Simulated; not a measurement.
# Pa2Ge (antifluorite): from the first guess to the electronic structure

Task: find the zero-pressure cell of Pa2Ge (antifluorite) and describe its electrons. The start comes from a prototype table, not from a measured structure.

Method: DFT LDA, scalar-relativistic, plane waves, PAW.

## Step 1: The structure to begin with

The structure is cubic, space group Fm-3m (No. 225). Conventional cell: a = 6.709 Å, b = 6.709 Å, c = 6.709 Å, α = 90.00°, β = 90.00°, γ = 90.00°. Around Pa (site symmetry -43m) lie 4 Ge at 2.91 Å. Ge (site symmetry m-3m) is surrounded by 8 Pa at 2.91 Å.

Coordinates:

```xyz
3
Lattice="0.0000 3.3547 3.3547 3.3547 0.0000 3.3547 3.3547 3.3547 0.0000" Properties=species:S:1:pos:R:3 pbc="T T T"
Pa    1.6774    1.6774    1.6774
Pa    5.0321    5.0321    5.0321
Ge    0.0000    0.0000    0.0000
```

Starting moments: Pa 2.00 μB.

## Step 2: The first run

The input, input.yaml:

```yaml
crystal:
  lattice:
    - [0.0, 3.3547197156, 3.3547197156]
    - [3.3547197156, 0.0, 3.3547197156]
    - [3.3547197156, 3.3547197156, 0.0]
  atoms:
    - { symbol: Pa, position: [0.25, 0.25, 0.25], spin: 2.0 }
    - { symbol: Pa, position: [0.75, 0.75, 0.75], spin: 2.0 }
    - { symbol: Ge, position: [0.0, 0.0, 0.0] }
basis:
  ecutwfc: 420
  ecutrho_ratio: 4
kpoints:
  mp_grid: { grid: [8, 8, 8] }
hamiltonian:
  xc: lda
scf:
  occupations: { method: gaussian, width: 0.05 }
output:
  forces: true
  stress: true
  eigenvalues: true
  populations: true
magnetization:
  spin_polarized: true
```

The log of the run, shortened:

```text
Warning: RAYON_NUM_THREADS=4 ignored (pool sized by the plan → 4); use --threads N
Pa: projections on atomic orbitals take those of the free atom [Xe 4f14 5d10] 5f2 6s2 6p6 6d1 7s2, of charge +0.00 (hamiltonian.pseudopotentials.projection_atoms); the dataset's partial waves leave at most 6.5e-5 of an orbital's norm unspanned inside its sphere
band count auto-derived: 38 (N_el = 40.0; filled up to band 20; 27 by the electrons, moments and atoms)
[...]
Pseudopotentials: kind: paw
Pseudopotential: Pa, paw, valence charge 13, recommended cutoff 420 eV (normal), Pa.paw
Pseudopotential: Ge, paw, valence charge 14, recommended cutoff 420 eV (normal), Ge.paw
Functional definition: SPW92
[...]
Crystal: 3 atoms, lattice volume = 75.509 Å³
Basis set: ecut = 420 eV, 1459 PW (Γ)
Bands: 38, of which v1, the nominal top of the filled ones, is band 20 counted from 1 (19 counted from 0)
Symmetry: 48 space group operations
Space group: Fm-3m (ITA 225), of the structure as read, at distance tolerance 4.2e-5 Å
Magnetic group: BNS 225.116 (UNI 1618), of the structure as read, at distance tolerance 4.2e-5 Å
k-points: 29 of 512
[...]
Starting moments: Σ|m| = 4 μB on 2 of 3 sites
[...]
SCF iter   1: F=—  HF=-30773.461397 eV  |F-HF|=—  |Δ(HF+E_count)|=         —  Δρ=5.28e-2 (↑5.28e-2 ↓2.58e-2)  dr2=1.97e0  dr2_m=9.06e-1  M=1.687 μB ∫|m|=1.696 μB  β_m=0.30  ethr=3.10e-3  ⟨swp⟩=5.8  Hψ=8778  notcnv=0  defer=7
[...]
spin=Collinear: Kerker preconditioning applied to the charge; magnetization (m = ρ↑ − ρ↓) channel mixes plain (no charge-response kernel on spin).
[...]
SCF iter  12: F=-30772.805989 eV  HF=-30772.805989 eV  |F-HF|=3.38e-9  |Δ(HF+E_count)|=   1.59e-8  Δρ=1.14e-6 (↑1.14e-6 ↓9.48e-7)  dr2=4.25e-9  dr2_m=1.44e-11  M=0.000 μB ∫|m|=0.000 μB  ethr=1.24e-11  ⟨swp⟩=7.3  Hψ=9956  notcnv=0
[...]
WARN: the starting moments were not kept: the SCF closed with an absolute magnetisation of 2.4e-5 μB, where they sum to 4 μB in size (2 sites). That is at most 0.1 of that sum. Measured as dr2_m measures the in/out step, that magnetisation stands 6.8e-11 eV from none, at or under the [...]
SCF converged after 12 iterations
Magnetization: 0.0000 μB (20.0000 up, 20.0000 down)
Absolute magnetization: 0.0000 μB (∫|ρ↑−ρ↓|, with the PAW one-centre terms)
Spin contamination: 0.0000 ħ² per cell (⟨S²⟩ above its minimum at these occupations)
Per-site moments (μB) at R_I (Å): [(8.345557812717031e-6, 1.1984249047180193), (8.345557812862882e-6, 1.1984249047180193), (-2.4200483063963488e-8, 1.1984249047180193)]
Free energy (F): -30772.805989 eV
[...]
E sigma→0 (E₀):  -30772.801516 eV
Entropy (-TS):   -0.008946 eV (-2.982 meV/atom)
Fermi energy:    15.685533 eV
[...]
--- Forces (eV/Å), atoms counted from 1 ---
  atom   1  Pa     0.00000000     0.00000000     0.00000000
  atom   2  Pa     0.00000000     0.00000000     0.00000000
  atom   3  Ge    -0.00000000    -0.00000000     0.00000000
[...]
--- Stress (GPa, compression-positive) ---
       -4.158786      -0.000000       0.000000
       -0.000000      -4.158786       0.000000
        0.000000      -0.000000      -4.158786
  P = ⅓ Tr σ = -4.1588 GPa (-41.588 kbar)
--- Band table (eV; the first three rows and the last of 58) ---
[...]
--- Löwdin populations: 3 sites ---
  site symbol       q [e]    m [muB]
     0     Pa     13.1436     0.0000
     1     Pa     13.1436     0.0000
     2     Ge     13.6446    -0.0000
  spilling = 0.001705 (of n_electrons = 40.000000)
```

Wall time 9.4 s (4 threads of an Arm CPU, shared host); peak memory 0.49 GiB.

Read off: volume 25.170 Å³/atom, pressure -4.16 GPa, no gap, no moment left.

## Step 3: Next volume: 24.472 Å³/atom

The input, input.yaml:

```yaml
crystal:
  lattice:
    - [0.0, 3.3234252245, 3.3234252245]
    - [3.3234252245, 0.0, 3.3234252245]
    - [3.3234252245, 3.3234252245, 0.0]
  atoms:
    - { symbol: Pa, position: [0.25, 0.25, 0.25], spin: 0.05 }
    - { symbol: Pa, position: [0.75, 0.75, 0.75], spin: 0.05 }
    - { symbol: Ge, position: [0.0, 0.0, 0.0] }
basis:
  ecutwfc: 420
  ecutrho_ratio: 4
kpoints:
  mp_grid: { grid: [8, 8, 8] }
hamiltonian:
  xc: lda
scf:
  occupations: { method: gaussian, width: 0.05 }
output:
  forces: true
  stress: true
  eigenvalues: true
  populations: true
magnetization:
  spin_polarized: true
```

The log of the run, shortened:

```text
Warning: where an SCF of this run starts from atoms to list the orders of its open shells, Pa (sites 0, 1, from 0) starts with 1.24 μB on its 5f shell, in the place of the 0.05 μB that the deck gives it: an open f shell starts with all that it can hold by Hund's first rule. To start from [...]
Warning: RAYON_NUM_THREADS=4 ignored (pool sized by the plan → 4); use --threads N
Pa: projections on atomic orbitals take those of the free atom [Xe 4f14 5d10] 5f2 6s2 6p6 6d1 7s2, of charge +0.00 (hamiltonian.pseudopotentials.projection_atoms); the dataset's partial waves leave at most 6.5e-5 of an orbital's norm unspanned inside its sphere
band count auto-derived: 38 (N_el = 40.0; filled up to band 20; 25 by the electrons, moments and atoms)
[...]
[... 4 set-up lines as earlier in the session ...]
[...]
Crystal: 3 atoms, lattice volume = 73.415 Å³
Basis set: ecut = 420 eV, 1459 PW (Γ)
Bands: 38, of which v1, the nominal top of the filled ones, is band 20 counted from 1 (19 counted from 0)
[...]
WARN: the starting moments were not kept: the SCF closed with an absolute magnetisation of 4.2e-5 μB, where they sum to 0.1 μB in size (2 sites). That is at most 0.1 of that sum. Measured as dr2_m measures the in/out step, that magnetisation stands 2.0e-10 eV from none, at or under the [...]
SCF converged after 12 iterations
Magnetization: 0.0000 μB (20.0000 up, 20.0000 down)
Absolute magnetization: 0.0000 μB (∫|ρ↑−ρ↓|, with the PAW one-centre terms)
Spin contamination: 0.0000 ħ² per cell (⟨S²⟩ above its minimum at these occupations)
Per-site moments (μB) at R_I (Å): [(1.434950999711641e-5, 1.187245402197938), (1.4349509997154707e-5, 1.1872454021979377), (-1.5529613936091062e-7, 1.1872454021979377)]
Free energy (F): -30772.843840 eV
[...]
E sigma→0 (E₀):  -30772.839325 eV
Entropy (-TS):   -0.009030 eV (-3.010 meV/atom)
Fermi energy:    16.203341 eV
[...]
--- Forces (eV/Å), atoms counted from 1 ---
  atom   1  Pa    -0.00000000     0.00000000    -0.00000000
  atom   2  Pa     0.00000000     0.00000000     0.00000000
  atom   3  Ge     0.00000000    -0.00000000     0.00000000
[...]
--- Stress (GPa, compression-positive) ---
       -1.574864       0.000000      -0.000000
       -0.000000      -1.574864      -0.000000
        0.000000       0.000000      -1.574864
  P = ⅓ Tr σ = -1.5749 GPa (-15.749 kbar)
--- Band table (eV; the first three rows and the last of 58) ---
[...]
--- Löwdin populations: 3 sites ---
  site symbol       q [e]    m [muB]
     0     Pa     13.1626     0.0000
     1     Pa     13.1626     0.0000
     2     Ge     13.6044    -0.0000
  spilling = 0.001762 (of n_electrons = 40.000000)
```

Wall time 9.5 s (4 threads of an Arm CPU, shared host); peak memory 0.49 GiB.

Read off: volume 24.472 Å³/atom, pressure -1.57 GPa, no gap, no moment left.

## Step 4: Stepping to 24.094 Å³/atom

Changes to input.yaml since step 3:

```diff
@@ -2,5 +2,5 @@
   lattice:
-    - [0.0, 3.3234252245, 3.3234252245]
-    - [3.3234252245, 0.0, 3.3234252245]
-    - [3.3234252245, 3.3234252245, 0.0]
+    - [0.0, 3.3062536059, 3.3062536059]
+    - [3.3062536059, 0.0, 3.3062536059]
+    - [3.3062536059, 3.3062536059, 0.0]
   atoms:
```

The log of the run, shortened:

```text
Warning: where an SCF of this run starts from atoms to list the orders of its open shells, Pa (sites 0, 1, from 0) starts with 1.24 μB on its 5f shell, in the place of the 0.05 μB that the deck gives it: an open f shell starts with all that it can hold by Hund's first rule. To start from [...]
Warning: RAYON_NUM_THREADS=4 ignored (pool sized by the plan → 4); use --threads N
Pa: projections on atomic orbitals take those of the free atom [Xe 4f14 5d10] 5f2 6s2 6p6 6d1 7s2, of charge +0.00 (hamiltonian.pseudopotentials.projection_atoms); the dataset's partial waves leave at most 6.5e-5 of an orbital's norm unspanned inside its sphere
band count auto-derived: 38 (N_el = 40.0; filled up to band 20; 25 by the electrons, moments and atoms)
[...]
[... 4 set-up lines as earlier in the session ...]
[...]
Crystal: 3 atoms, lattice volume = 72.283 Å³
Basis set: ecut = 420 eV, 1411 PW (Γ)
Bands: 38, of which v1, the nominal top of the filled ones, is band 20 counted from 1 (19 counted from 0)
[...]
WARN: the starting moments were not kept: the SCF closed with an absolute magnetisation of 1.7e-5 μB, where they sum to 0.1 μB in size (2 sites). That is at most 0.1 of that sum. Measured as dr2_m measures the in/out step, that magnetisation stands 3.3e-11 eV from none, at or under the [...]
SCF converged after 13 iterations
Magnetization: 0.0000 μB (20.0000 up, 20.0000 down)
Absolute magnetization: 0.0000 μB (∫|ρ↑−ρ↓|, with the PAW one-centre terms)
Spin contamination: 0.0000 ħ² per cell (⟨S²⟩ above its minimum at these occupations)
Per-site moments (μB) at R_I (Å): [(5.793752791784634e-6, 1.1811110908011129), (5.793752791667423e-6, 1.1811110908011129), (-9.39324978120455e-9, 1.1811110908011129)]
Free energy (F): -30772.849551 eV
[...]
E sigma→0 (E₀):  -30772.844902 eV
Entropy (-TS):   -0.009300 eV (-3.100 meV/atom)
Fermi energy:    16.494894 eV
[...]
--- Forces (eV/Å), atoms counted from 1 ---
  atom   1  Pa     0.00000000    -0.00000000     0.00000000
  atom   2  Pa    -0.00000000     0.00000000     0.00000000
  atom   3  Ge    -0.00000000     0.00000000     0.00000000
[...]
--- Stress (GPa, compression-positive) ---
       -0.016669      -0.000000      -0.000000
       -0.000000      -0.016669       0.000000
        0.000000       0.000000      -0.016669
  P = ⅓ Tr σ = -0.0167 GPa (-0.167 kbar)
--- Band table (eV; the first three rows and the last of 58) ---
[...]
--- Löwdin populations: 3 sites ---
  site symbol       q [e]    m [muB]
     0     Pa     13.1731     0.0000
     1     Pa     13.1731     0.0000
     2     Ge     13.5820    -0.0000
  spilling = 0.001797 (of n_electrons = 40.000000)
```

It took 10 s on 4 threads of an Arm CPU, shared host; peak memory 0.49 GiB.

This gives: volume 24.094 Å³/atom, pressure -0.02 GPa, a metal on this mesh, no moment left.

## Step 5: Pressure against volume so far

```
step  level   mesh  relaxed  volume (Å³/atom)  pressure (GPa)
   2    LDA  8×8×8  nothing            25.170           -4.16
   3    LDA  8×8×8  nothing            24.472           -1.57
   4    LDA  8×8×8  nothing            24.094           -0.02
```

How the cell compares, before and after:

| cell as typed | before | after | change |
| --- | --- | --- | --- |
| a (Å) | 4.744 | 4.676 | -1.4 % |
| b (Å) | 4.744 | 4.676 | -1.4 % |
| c (Å) | 4.744 | 4.676 | -1.4 % |
| volume (Å³/atom) | 25.170 | 24.094 | -4.3 % |
| shortest distance (Å) | 2.905 | 2.863 | -1.4 % |
| space group | Fm-3m | Fm-3m | same |

[end of part 1 of 2]
